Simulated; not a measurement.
# Sc3GaN4: one candidate of a structure search

The task: take a trial cell of Sc3GaN4 to zero force and stress.

Program: an electronic-structure code. Level of theory: DFT PBE, scalar-relativistic, plane waves, PAW. These are calculated values, not measurements.

## (1) The starting structure

It takes space group P-43m (No. 215, cubic). The conventional cell has a = 4.864 Å, b = 4.864 Å, c = 4.864 Å, α = 90.00°, β = 90.00°, γ = 90.00°. Sc (site symmetry -42m) has 4 N at 2.11 Å as nearest neighbours. Around Ga (site symmetry -43m) lie 4 N at 2.11 Å. N (site symmetry 3m) is surrounded by 3 Sc at 2.11 Å and 1 Ga at 2.11 Å.

As a file:

```
CELL_PARAMETERS angstrom
4.86362 0.00000 0.00000
0.00000 4.86362 0.00000
0.00000 0.00000 4.86362
ATOMIC_POSITIONS crystal
Sc 0.50000 0.00000 0.50000
Sc 0.50000 0.50000 0.00000
Sc 0.00000 0.50000 0.50000
Ga 0.00000 0.00000 0.00000
N 0.75000 0.25000 0.25000
N 0.75000 0.75000 0.75000
N 0.25000 0.25000 0.75000
N 0.25000 0.75000 0.25000
```

The start is an ordering of an alloy on its end members' structure types: elements ordered on the sites of the GaN type, Ga/Sc on Ga (P-43m, No. 215).

## (2) Probe: one point on a coarse mesh

The input, input.yaml:

```yaml
crystal:
  lattice:
    - [4.86362484, 0.0, 0.0]
    - [0.0, 4.86362484, 0.0]
    - [0.0, 0.0, 4.86362484]
  atoms:
    - { symbol: Sc, position: [0.5, 0.0, 0.5] }
    - { symbol: Sc, position: [0.5, 0.5, 0.0] }
    - { symbol: Sc, position: [0.0, 0.5, 0.5] }
    - { symbol: Ga, position: [0.0, 0.0, 0.0] }
    - { symbol: "N", position: [0.75, 0.25, 0.25] }
    - { symbol: "N", position: [0.75, 0.75, 0.75] }
    - { symbol: "N", position: [0.25, 0.25, 0.75] }
    - { symbol: "N", position: [0.25, 0.75, 0.25] }
basis:
  ecutwfc: 420
kpoints:
  mp_grid: { grid: [4, 4, 4] }
hamiltonian:
  xc: pbe
scf:
  occupations: { method: gaussian, width: 0.1 }
  lower_state_search: "off"
output:
  forces: true
  stress: true
  eigenvalues: true
```

On the command line:

```sh
$ dft run input.yaml --threads 1 --pin off --max-ram 2560MiB --backend cpu --events-out ev --progress --plain --runs-dir out
```

Output (excerpt; [...] marks lines left out):

```text
[...]
SCF converged after 7 iterations
Free energy (F): -11736.341386 eV
[...]
E sigma→0 (E₀):  -11736.341386 eV
Fermi energy:    8.605513 eV
[...]
--- Forces (eV/Å), atoms counted from 1 ---
  atom   1  Sc     0.00000000    -0.00000000    -0.00000000
  atom   2  Sc     0.00000000     0.00000000     0.00000000
  atom   3  Sc    -0.00000000    -0.00000000     0.00000000
  atom   4  Ga     0.00000000    -0.00000000     0.00000000
  atom   5  N      0.44282274    -0.44282274    -0.44282274
  atom   6  N      0.44282274     0.44282274     0.44282274
  atom   7  N     -0.44282274    -0.44282274     0.44282274
  atom   8  N     -0.44282274     0.44282274    -0.44282274
[...]
--- Stress (GPa, compression-positive) ---
       -3.642970      -0.000000       0.000000
       -0.000000      -3.642970       0.000000
        0.000000       0.000000      -3.642970
  P = ⅓ Tr σ = -3.6430 GPa (-36.430 kbar)
--- Band table (eV; the first three rows and the last of 10) ---
[...]
```

It took 3.1 s on 1 thread of Intel Xeon Platinum 8488C (Sapphire Rapids), shared host; peak memory 0.41 GiB.

The probe gives pressure -3.6 GPa, largest force 0.77 eV/Å, gap on this mesh 1.82 eV. A cheap, loose relaxation comes first.

## (3) Coarse relaxation

input.yaml, as its differences from that of step 2:

```diff
@@ -27 +27,6 @@
   eigenvalues: true
+relax:
+  adjacent_minimum: "off"
+  f_tol: 0.04
+  max_steps: 70
+  cell: { stress_tol: 0.4 }
```

On the command line:

```sh
$ dft run input.yaml --threads 1 --pin off --max-ram 2560MiB --backend cpu --events-out ev --progress --plain --runs-dir out
```

Output:

```text
Warning: RAYON_NUM_THREADS=1 ignored (pool sized by the plan → 1); use --threads N
Engine: dft, x86_64-unknown-linux-gnu
Pseudopotentials: kind: paw
Pseudopotential: Sc, paw, valence charge 11, recommended cutoff 420 eV (normal), Sc.paw
Pseudopotential: Ga, paw, valence charge 13, recommended cutoff 420 eV (normal), Ga.paw
Pseudopotential: N, paw, valence charge 5, recommended cutoff 420 eV (normal), N.paw
Functional definition: PBE
  parameter kappa = 0.804
  parameter beta = 0.06672455060314922
  exchange = pbe_x(kappa = kappa, mu = beta*pi^2/3)
  correlation = pbe_c(beta = beta)
Crystal: 8 atoms, lattice volume = 115.048 Å³
Basis set: ecut = 420 eV, 2301 PW (Γ), exchange–correlation on 72×72×72 points (8 copies of the dense FFT grid, shifted against one another)
Bands: 41, of which v1, the nominal top of the filled ones, is band 33 counted from 1 (32 counted from 0)
Symmetry: 24 space group operations
Space group: P-43m (ITA 215), of the structure as read, at distance tolerance 4.9e-5 Å
k-points: 10 of 64 (time reversal used)
Non-local potential: Sc, projectors of the file, l = 0: 3, l = 1: 2, l = 2: 3, l = 3: 1
Non-local potential: Ga, projectors of the file, l = 0: 2, l = 1: 2, l = 2: 3, l = 3: 1
Non-local potential: N, projectors of the file, l = 0: 2, l = 1: 2, l = 2: 1
PAW form: soft (Blöchl's): semilocal exchange-correlation on the pseudo side does not see the compensation charge
PAW one-centre angular grid: Sc, 590 points (default); XC on 64 Gauss nodes
PAW one-centre angular grid: Ga, 590 points (default); XC on 64 Gauss nodes
PAW one-centre angular grid: N, 110 points (default); XC on 64 Gauss nodes
Initial density: superposition of atomic densities (neutral atoms: chi_scale 0, normalization atom), corrected by the library's trained network
Initial wavefunctions: pseudopotential atomic-orbital guess
Functional: x = pbe(κ = 0.804, μ = 0.2195149727645171), c = pbe(β = 0.06672455060314922)
SCF iter   1: F=—  HF=-11736.350243 eV  |F-HF|=—  |Δ(HF+E_count)|=         —  Δρ=4.78e-3  dr2=4.48e-2  ethr=1.77e-3  ⟨swp⟩=5.3  Hψ=1644  notcnv=0
preconditioner: auto → Resta (q_TF=auto, 2.487 Å⁻¹)  ε∞=3.6  [insulator: Δε(μ)=1.841 eV  Ē_g=16.481 eV  σ=0.100 eV  W_gap=1.00  n_scr=26 (ndim 8)  ℏωp=26.8 eV  f_vac=0.000  D(μ)=0.00/eV (n_scr^D=0)  ε∞_Penn≈3.6]
SCF iter   2: F=—  HF=-11736.341566 eV  |F-HF|=—  |Δ(HF+E_count)|=   8.68e-3  Δρ=2.23e-3  dr2=4.45e-3  ethr=6.78e-5  ⟨swp⟩=2.0  Hψ=641  notcnv=0  defer=38
SCF iter   3: F=—  HF=-11736.341069 eV  |F-HF|=—  |Δ(HF+E_count)|=   4.97e-4  Δρ=7.86e-4  dr2=8.14e-4  ethr=6.74e-6  ⟨swp⟩=2.0  Hψ=529  notcnv=0  defer=38
SCF iter   4: F=—  HF=-11736.341235 eV  |F-HF|=—  |Δ(HF+E_count)|=   1.66e-4  Δρ=3.07e-4  dr2=1.02e-4  ethr=1.23e-6  ⟨swp⟩=2.0  Hψ=491  notcnv=0  defer=38
SCF iter   5: F=—  HF=-11736.341296 eV  |F-HF|=—  |Δ(HF+E_count)|=   6.08e-5  Δρ=8.79e-5  dr2=6.86e-6  ethr=1.55e-7  ⟨swp⟩=2.0  Hψ=582  notcnv=0  defer=38
SCF iter   6: F=—  HF=-11736.341385 eV  |F-HF|=—  |Δ(HF+E_count)|=   8.95e-5  Δρ=2.41e-5  dr2=7.12e-7  ethr=1.04e-8  ⟨swp⟩=2.0  Hψ=555  notcnv=0  defer=38
SCF iter   7: F=-11736.341386 eV  HF=-11736.341386 eV  |F-HF|=2.79e-8  |Δ(HF+E_count)|=   8.26e-7  Δρ=5.56e-6  dr2=3.86e-8  ethr=1.52e-10  ⟨swp⟩=9.3  Hψ=1672  notcnv=0
SCF 1 converged in 7 iterations: F = -11736.341386 eV  dr2 = 3.86e-8
relax step   1: F+E_penalty+E_count = -11736.34138593 eV  Δ(F+E_penalty+E_count) = +0.000e0 eV  max|allowed force component| = 4.428e-1 eV/Å  Δτ_max = 0.0000 Å  P = -3.643 GPa  Ω = 115.048 Å³  (7 SCF iters, dr2 threshold 1.00e-7 eV, accepted)
Crystal: 8 atoms, lattice volume = 112.379 Å³
Basis set: ecut = 420 eV, 2205 PW (Γ), exchange–correlation on 72×72×72 points (8 copies of the dense FFT grid, shifted against one another)
Initial density: handed on by an earlier stage of this run
Initial wavefunctions: those handed on with the density
iter 1 solved again at ethr=7.93e-5 eV; its pass at ethr=3.10e-3 eV (dr2=5.23e-2 eV) is discarded
SCF iter   1: F=—  HF=-11736.478335 eV  |F-HF|=—  |Δ(HF+E_count)|=         —  Δρ=6.81e-3  dr2=5.25e-2  ethr=7.93e-5  ⟨swp⟩=1.1  Hψ=2083  notcnv=0
preconditioner: auto → Resta (q_TF=auto, 2.497 Å⁻¹)  ε∞=3.7  [insulator: Δε(μ)=1.993 eV  Ē_g=16.489 eV  σ=0.100 eV  W_gap=1.00  n_scr=26 (ndim 8)  ℏωp=27.1 eV  f_vac=0.000  D(μ)=0.00/eV (n_scr^D=0)  ε∞_Penn≈3.7]
SCF iter   2: F=—  HF=-11736.468663 eV  |F-HF|=—  |Δ(HF+E_count)|=   9.67e-3  Δρ=2.73e-3  dr2=6.16e-3  ethr=7.93e-5  ⟨swp⟩=2.1  Hψ=583  notcnv=0
SCF iter   3: F=—  HF=-11736.467802 eV  |F-HF|=—  |Δ(HF+E_count)|=   8.61e-4  Δρ=1.27e-3  dr2=1.16e-3  ethr=9.33e-6  ⟨swp⟩=2.0  Hψ=530  notcnv=0
SCF iter   4: F=—  HF=-11736.467858 eV  |F-HF|=—  |Δ(HF+E_count)|=   5.60e-5  Δρ=2.54e-4  dr2=7.36e-5  ethr=1.75e-6  ⟨swp⟩=2.2  Hψ=596  notcnv=0
SCF iter   5: F=—  HF=-11736.467912 eV  |F-HF|=—  |Δ(HF+E_count)|=   5.41e-5  Δρ=6.31e-5  dr2=4.19e-6  ethr=1.12e-7  ⟨swp⟩=2.0  Hψ=607  notcnv=0
SCF iter   6: F=-11736.467912 eV  HF=-11736.467912 eV  |F-HF|=9.99e-9  |Δ(HF+E_count)|=   1.69e-7  Δρ=3.02e-5  dr2=7.76e-7  ethr=1.21e-9  ⟨swp⟩=6.7  Hψ=1728  notcnv=0
SCF 2 converged in 6 iterations: F = -11736.467912 eV  dr2 = 7.76e-7
relax step   2: F+E_penalty+E_count = -11736.46791216 eV  Δ(F+E_penalty+E_count) = -1.265e-1 eV  max|allowed force component| = 1.934e-1 eV/Å  Δτ_max = 0.0361 Å  P = -1.121 GPa  Ω = 112.379 Å³  energy of the carried Pulay correction = +5.619e-3 eV  (6 SCF iters, dr2 threshold 8.00e-7 eV, accepted)
Crystal: 8 atoms, lattice volume = 111.038 Å³
Basis set: ecut = 420 eV, 2109 PW (Γ), exchange–correlation on 72×72×72 points (8 copies of the dense FFT grid, shifted against one another)
iter 1 solved again at ethr=3.34e-5 eV; its pass at ethr=3.10e-3 eV (dr2=2.21e-2 eV) is discarded
SCF iter   1: F=—  HF=-11736.493680 eV  |F-HF|=—  |Δ(HF+E_count)|=         —  Δρ=4.34e-3  dr2=2.24e-2  ethr=3.34e-5  ⟨swp⟩=1.1  Hψ=1947  notcnv=0
preconditioner: auto → Resta (q_TF=auto, 2.502 Å⁻¹)  ε∞=3.7  [insulator: Δε(μ)=1.990 eV  Ē_g=16.477 eV  σ=0.100 eV  W_gap=1.00  n_scr=26 (ndim 8)  ℏωp=27.3 eV  f_vac=0.000  D(μ)=0.00/eV (n_scr^D=0)  ε∞_Penn≈3.7]
SCF iter   2: F=—  HF=-11736.489601 eV  |F-HF|=—  |Δ(HF+E_count)|=   4.08e-3  Δρ=1.80e-3  dr2=2.60e-3  ethr=3.34e-5  ⟨swp⟩=2.0  Hψ=567  notcnv=0
SCF iter   3: F=—  HF=-11736.489212 eV  |F-HF|=—  |Δ(HF+E_count)|=   3.89e-4  Δρ=8.30e-4  dr2=5.10e-4  ethr=3.94e-6  ⟨swp⟩=2.0  Hψ=530  notcnv=0
SCF iter   4: F=—  HF=-11736.489191 eV  |F-HF|=—  |Δ(HF+E_count)|=   2.13e-5  Δρ=1.84e-4  dr2=3.38e-5  ethr=7.73e-7  ⟨swp⟩=2.1  Hψ=572  notcnv=0
SCF iter   5: F=—  HF=-11736.489199 eV  |F-HF|=—  |Δ(HF+E_count)|=   7.83e-6  Δρ=4.92e-5  dr2=2.38e-6  ethr=5.11e-8  ⟨swp⟩=2.0  Hψ=603  notcnv=0
SCF iter   6: F=-11736.489197 eV  HF=-11736.489197 eV  |F-HF|=2.17e-7  |Δ(HF+E_count)|=   1.32e-6  Δρ=1.86e-5  dr2=2.63e-7  ethr=1.21e-9  ⟨swp⟩=6.5  Hψ=1723  notcnv=0
SCF 3 converged in 6 iterations: F = -11736.489197 eV  dr2 = 2.63e-7
relax step   3: F+E_penalty+E_count = -11736.48919750 eV  Δ(F+E_penalty+E_count) = -2.129e-2 eV  max|allowed force component| = 3.294e-2 eV/Å  Δτ_max = 0.0258 Å  P = +0.263 GPa  Ω = 111.038 Å³  energy of the carried Pulay correction = +8.492e-3 eV  (6 SCF iters, dr2 threshold 8.00e-7 eV, accepted)
Initial wavefunctions: pseudopotential atomic-orbital guess (no wavefunctions were taken with the density)
iter 1 solved again at ethr=1.74e-8 eV; its pass at ethr=3.10e-3 eV (dr2=1.15e-5 eV) is discarded
SCF iter   1: F=—  HF=-11736.481898 eV  |F-HF|=—  |Δ(HF+E_count)|=         —  Δρ=1.57e-4  dr2=4.26e-6  ethr=1.74e-8  ⟨swp⟩=3.6  Hψ=2644  notcnv=0
preconditioner: auto → Resta (q_TF=auto, 2.502 Å⁻¹)  ε∞=3.8  [insulator: Δε(μ)=1.945 eV  Ē_g=16.454 eV  σ=0.100 eV  W_gap=1.00  n_scr=26 (ndim 8)  ℏωp=27.3 eV  f_vac=0.000  D(μ)=0.00/eV (n_scr^D=0)  ε∞_Penn≈3.8]
SCF iter   2: F=—  HF=-11736.481886 eV  |F-HF|=—  |Δ(HF+E_count)|=   1.19e-5  Δρ=8.37e-5  dr2=1.93e-6  ethr=6.46e-9  ⟨swp⟩=2.0  Hψ=620  notcnv=0
SCF iter   3: F=—  HF=-11736.481889 eV  |F-HF|=—  |Δ(HF+E_count)|=   2.97e-6  Δρ=3.65e-5  dr2=2.48e-7  ethr=2.93e-9  ⟨swp⟩=2.0  Hψ=550  notcnv=0
SCF iter   4: F=—  HF=-11736.481890 eV  |F-HF|=—  |Δ(HF+E_count)|=   7.27e-7  Δρ=2.66e-6  dr2=7.24e-9  ethr=3.76e-10  ⟨swp⟩=2.0  Hψ=570  notcnv=0
SCF iter   5: F=-11736.481890 eV  HF=-11736.481890 eV  |F-HF|=1.16e-10  |Δ(HF+E_count)|=   3.04e-9  Δρ=1.38e-6  dr2=2.28e-9  ethr=7.76e-12  ⟨swp⟩=5.1  Hψ=1419  notcnv=0
SCF 4 converged in 5 iterations: F = -11736.481890 eV  dr2 = 2.28e-9
relax step   4: F+E_penalty+E_count = -11736.48188964 eV  Δ(F+E_penalty+E_count) = +7.308e-3 eV  max|allowed force component| = 3.329e-2 eV/Å  Δτ_max = 0.0000 Å  P = +0.171 GPa  Ω = 111.038 Å³  stress off target by 1.71e-1 GPa  SCF on the basis re-selected at this cell (its energy is not comparable with the rows above)  (5 SCF iters)
basis re-selected at this cell: Δ(F+E_penalty+E_count) = +7.308e-3 eV, ΔP = -0.092 GPa vs the last step (what re-selecting the basis moved, of the pressure what is left beyond the Pulay correction that the steps carried, after the strain that the cell walked since its last selection, with what the two solves' SCF thresholds leave and, on support functions, any second-order correction that the steps lacked; it is no measure of the basis error at this ecutwfc). This SCF's stress stands 1.71e-1 GPa from its target on what of the cell is left free (relax.cell.stress_tol is 4.00e-1 GPa) and its largest allowed force component is 3.33e-2 eV/Å (relax.f_tol is 4.00e-2 eV/Å): within both
SCF converged after 5 iterations
Free energy (F): -11736.481890 eV
Harris-Foulkes:  -11736.481890 eV  (|F-HF|=1.16e-10)
Internal energy: -11736.481890 eV  (E = F + TS)
E sigma→0 (E₀):  -11736.481890 eV
Fermi energy:    9.182801 eV
--- Per-component energies (eV) ---
  E_band       = -464.774964
  E_kinetic    = 1426.751636
  E_local      = -5150.678292  (includes V_loc(G=0)·N_el)
  E_nonlocal   = 853.888772
  E_hartree    = 2001.191367
  E_xc         = -626.047218
  E_vxc        = -755.946788  (∫ρ·V_xc dr)
  E_paw        = -5367.239349  (= ΣΔE_a)
  E_vpaw       = -841.173313  (= ΣTr[D̂ρ^β])
  E_aug_tail   = 0.000315  (compensation charges beyond the density's cutoff)
  E_ewald      = -4874.349120
  E_smearing   = -0.000000  (= −TS)
  E_closure    = -0.000000  (closes the sum)
  Σ components = -11736.481890   (vs F -11736.481890, Δ=0.00e0)
--- Forces (eV/Å), atoms counted from 1 ---
  atom   1  Sc     0.00000000    -0.00000000    -0.00000000
  atom   2  Sc    -0.00000000     0.00000000     0.00000000
  atom   3  Sc    -0.00000000     0.00000000    -0.00000000
  atom   4  Ga    -0.00000000     0.00000000    -0.00000000
  atom   5  N     -0.03328895     0.03328895     0.03328895
  atom   6  N     -0.03328895    -0.03328895    -0.03328895
  atom   7  N      0.03328895     0.03328895    -0.03328895
  atom   8  N      0.03328895    -0.03328895     0.03328895
  max |Σ_I F_I| component: 7.63e-17 eV/Å
--- Stress (GPa, compression-positive) ---
        0.171277      -0.000000       0.000000
       -0.000000       0.171277       0.000000
        0.000000       0.000000       0.171277
  P = ⅓ Tr σ = 0.1713 GPa (1.713 kbar)
--- Band table (eV; the first three rows and the last of 10) ---
  k-point 0: bands = ["-38.8996", "-38.8534", "-38.8534", "-17.7810", "-17.7810", "-17.7810", "-17.5405", "-17.5405", "-17.5405", "-17.4887", "-17.4887", "-17.4887", "-5.0949", "-5.0949", "-5.0949", "-4.7348", "-4.7348", "-4.7217", "-2.7716", "-2.7716", "-2.7716", "3.3940", "5.8349", "5.8349", "6.8452", "6.8452", "6.8452", "7.2197", "7.2197", "7.2197", "8.2073", "8.2073", "8.2073", "10.1527", "11.2291", "11.2291", "11.2291", "12.8705", "13.2165", "13.2165", "13.9914"]
  k-point 1: bands = ["-38.8937", "-38.8593", "-38.8533", "-17.7612", "-17.7612", "-17.7425", "-17.5510", "-17.5510", "-17.5424", "-17.5345", "-17.4986", "-17.4986", "-5.1328", "-5.0924", "-5.0924", "-4.7334", "-4.7327", "-4.4841", "-2.9926", "-2.7800", "-2.7800", "3.5876", "5.6155", "6.1376", "6.6003", "6.6580", "6.6580", "6.9355", "7.4652", "7.4652", "7.8817", "8.1236", "8.1236", "11.0473", "11.2383", "11.2383", "11.3372", "12.8969", "13.1277", "13.3909", "13.6003"]
  k-point 2: bands = ["-38.8842", "-38.8688", "-38.8533", "-17.7369", "-17.7369", "-17.6597", "-17.6247", "-17.5689", "-17.5689", "-17.5442", "-17.5055", "-17.5055", "-5.1533", "-5.0897", "-5.0897", "-4.7320", "-4.7306", "-4.1692", "-3.3088", "-2.7885", "-2.7885", "3.8209", "5.4528", "6.2752", "6.5399", "6.5399", "6.6858", "6.7104", "7.3050", "7.7499", "7.7499", "7.9249", "7.9249", "11.2639", "11.2639", "11.6787", "11.8260", "12.9503", "13.0175", "13.4904", "14.0171"]
  k-point 9: bands = ["-38.8686", "-38.8686", "-38.8686", "-17.8932", "-17.7042", "-17.7042", "-17.7042", "-17.5376", "-17.5376", "-17.4589", "-17.4589", "-17.4589", "-5.1353", "-5.1353", "-5.1353", "-4.7253", "-4.7253", "-3.9613", "-2.9787", "-2.9787", "-2.9787", "3.7140", "5.2665", "5.2665", "5.2665", "7.3851", "7.3851", "7.3851", "7.5950", "7.5950", "7.7077", "7.7077", "7.7077", "11.8086", "13.1421", "13.1421", "13.1421", "13.4959", "13.4959", "13.4959", "13.6508"]
--- Relaxed structure (3 steps of the walk, 3 accepted, 1 SCFs on fresh bases) ---
  F+E_penalty+E_count = -11736.48188964 eV   max|allowed force component| = 3.329e-2 eV/Å   (the final SCF, on the basis selected at the relaxed cell)
  cell:  # Å, volume = 111.0378 Å³
    - [4.806441544914878, 2.5679065925163148e-34, -5.1358131850326295e-34]
    - [0.0, 4.806441544914878, 1.925929944387236e-34]
    - [-1.0271626370065259e-33, 3.2098832406453924e-34, 4.806441544914878]
  atoms:
    - { symbol: Sc, position: [0.5, 3.5667296163756075e-19, 0.5] }
    - { symbol: Sc, position: [0.5, 0.5, 3.1208884143286555e-19] }
    - { symbol: Sc, position: [1.3375236061408525e-19, 0.5, 0.5] }
    - { symbol: Ga, position: [1.3375236061408513e-19, 3.566729616375607e-19, 3.120888414328656e-19] }
    - { symbol: N, position: [0.7573396931109809, 0.24266030688901918, 0.24266030688901918] }
    - { symbol: N, position: [0.7573396931109809, 0.7573396931109809, 0.7573396931109809] }
    - { symbol: N, position: [0.24266030688901918, 0.24266030688901918, 0.7573396931109809] }
    - { symbol: N, position: [0.24266030688901918, 0.7573396931109809, 0.24266030688901918] }
```

Run time: 15 s. Hardware: 1 thread of Intel Xeon Platinum 8488C (Sapphire Rapids), shared host; peak memory 0.44 GiB.

The steps of the relaxation:

| step | energy from step 1 (eV/cell) | largest force component (eV/Å) | pressure (GPa) | volume (Å³) |
| --- | --- | --- | --- | --- |
| 1 | 0.0000 | 0.4428 | -3.64 | 115.05 |
| 2 | -0.1265 | 0.1934 | -1.12 | 112.38 |
| 3 | -0.1478 | 0.0329 | 0.26 | 111.04 |
| 4 | -0.1405 | 0.0333 | 0.17 | 111.04 |

Step 1 is the start. Step 4 repeats the geometry before it on a plane-wave basis chosen anew for that cell, so its energy need not be comparable with the rows above.

|  | before | after | change |
| --- | --- | --- | --- |
| a (Å) | 4.864 | 4.806 | -1.2 % |
| b (Å) | 4.864 | 4.806 | -1.2 % |
| c (Å) | 4.864 | 4.806 | -1.2 % |
| volume (Å³/atom) | 14.38 | 13.88 | -3.5 % |
| shortest distance (Å) | 2.106 | 2.020 | -4.1 % |
| space group (0.01 Å) | P-43m | P-43m | same |

The run keeps the 24 symmetry operations of the start, so it could not have lowered the symmetry.

(Continued in part 2 of 2.)
